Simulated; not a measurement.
**In3Sb: one candidate structure**

Where does In3Sb go from the start given, anti-DyCl3 type (Cmcm, No. 63)?

Method: DFT PBE, scalar-relativistic, plane waves, PAW.

### 1 The structure to begin with

The structure is orthorhombic, space group Cmcm (No. 63). Conventional cell: a = 4.119 Å, b = 12.754 Å, c = 9.183 Å, α = 90.00°, β = 90.00°, γ = 90.00°. Around In (site symmetry m2m) lie 2 Sb at 2.87 Å. Around In (site symmetry m) lie 3 Sb at 3.00 to 3.15 Å and 1 In at 3.37 Å. Sb (site symmetry m2m) is surrounded by 8 In at 2.87 to 3.15 Å.

Coordinates:

```
CELL_PARAMETERS angstrom
2.05968 -6.37711 0.00000
2.05968 6.37711 0.00000
0.00000 0.00000 9.18326
ATOMIC_POSITIONS crystal
In 0.41360 0.58640 0.75000
In 0.58640 0.41360 0.25000
In 0.85210 0.14790 0.06650
In 0.14790 0.85210 0.56650
In 0.14790 0.85210 0.93350
In 0.85210 0.14790 0.43350
Sb 0.75680 0.24320 0.75000
Sb 0.24320 0.75680 0.25000
```

### 2 Quick check of gap, pressure and forces

The input, input.yaml:

```yaml
crystal:
  lattice:
    - [2.0596758426, -6.377114801, 0.0]
    - [2.0596758426, 6.377114801, 0.0]
    - [0.0, 0.0, 9.1832612123]
  atoms:
    - { symbol: In, position: [0.4136, 0.5864, 0.75] }
    - { symbol: In, position: [0.5864, 0.4136, 0.25] }
    - { symbol: In, position: [0.8521, 0.1479, 0.0665] }
    - { symbol: In, position: [0.1479, 0.8521, 0.5665] }
    - { symbol: In, position: [0.1479, 0.8521, 0.9335] }
    - { symbol: In, position: [0.8521, 0.1479, 0.4335] }
    - { symbol: Sb, position: [0.7568, 0.2432, 0.75] }
    - { symbol: Sb, position: [0.2432, 0.7568, 0.25] }
basis:
  ecutwfc: 420
kpoints:
  mp_grid: { grid: [6, 6, 2] }
hamiltonian:
  xc: pbe
scf:
  occupations: { method: gaussian, width: 0.1 }
  lower_state_search: "off"
output:
  forces: true
  stress: true
  eigenvalues: true
```

Log, shortened:

```text
Warning: RAYON_NUM_THREADS=1 ignored (pool sized by the plan → 1); use --threads N
[...]
Pseudopotentials: kind: paw
Pseudopotential: In, paw, valence charge 13, recommended cutoff 420 eV (normal), In.paw
Pseudopotential: Sb, paw, valence charge 15, recommended cutoff 420 eV (normal), Sb.paw
Functional definition: PBE
[...]
Crystal: 8 atoms, lattice volume = 241.240 Å³
Basis set: ecut = 420 eV, 4701 PW (Γ), exchange–correlation on 90×90×128 points (8 copies of the dense FFT grid, shifted against one another)
Bands: 65, of which v1, the nominal top of the filled ones, is band 54 counted from 1 (53 counted from 0)
Symmetry: 8 space group operations
Space group: Cmcm (ITA 63), of the structure as read, at distance tolerance 6.2e-5 Å
[...]
Entropy (-TS):   -0.028204 eV (-3.525 meV/atom)
Fermi energy:    8.846337 eV
[...]
--- Forces (eV/Å), atoms counted from 1 ---
  atom   1  In    -0.00000000    -1.57897996     0.00000000
  atom   2  In     0.00000000     1.57897996     0.00000000
  atom   3  In    -0.00000000    -0.95928656    -0.27657366
  atom   4  In     0.00000000     0.95928656    -0.27657366
  atom   5  In     0.00000000     0.95928656     0.27657366
  atom   6  In    -0.00000000    -0.95928656     0.27657366
  atom   7  Sb     0.00000000     0.52975988     0.00000000
  atom   8  Sb    -0.00000000    -0.52975988     0.00000000
[...]
--- Stress (GPa, compression-positive) ---
        5.879454      -0.000000       0.000000
       -0.000000       4.128919       0.000000
        0.000000       0.000000       3.210391
  P = ⅓ Tr σ = 4.4063 GPa (44.063 kbar)
--- Band table (eV; the first three rows and the last of 26) ---
[...]
```

It took 20 s on 1 thread of an Arm CPU, shared host; peak memory 0.64 GiB.

The probe gives pressure 4.4 GPa, largest force 1.58 eV/Å, gap on this mesh none (metal). With stress or forces this large, a rough relaxation on a coarse mesh goes ahead of the careful one.

(Continued in part 2 of 3.)
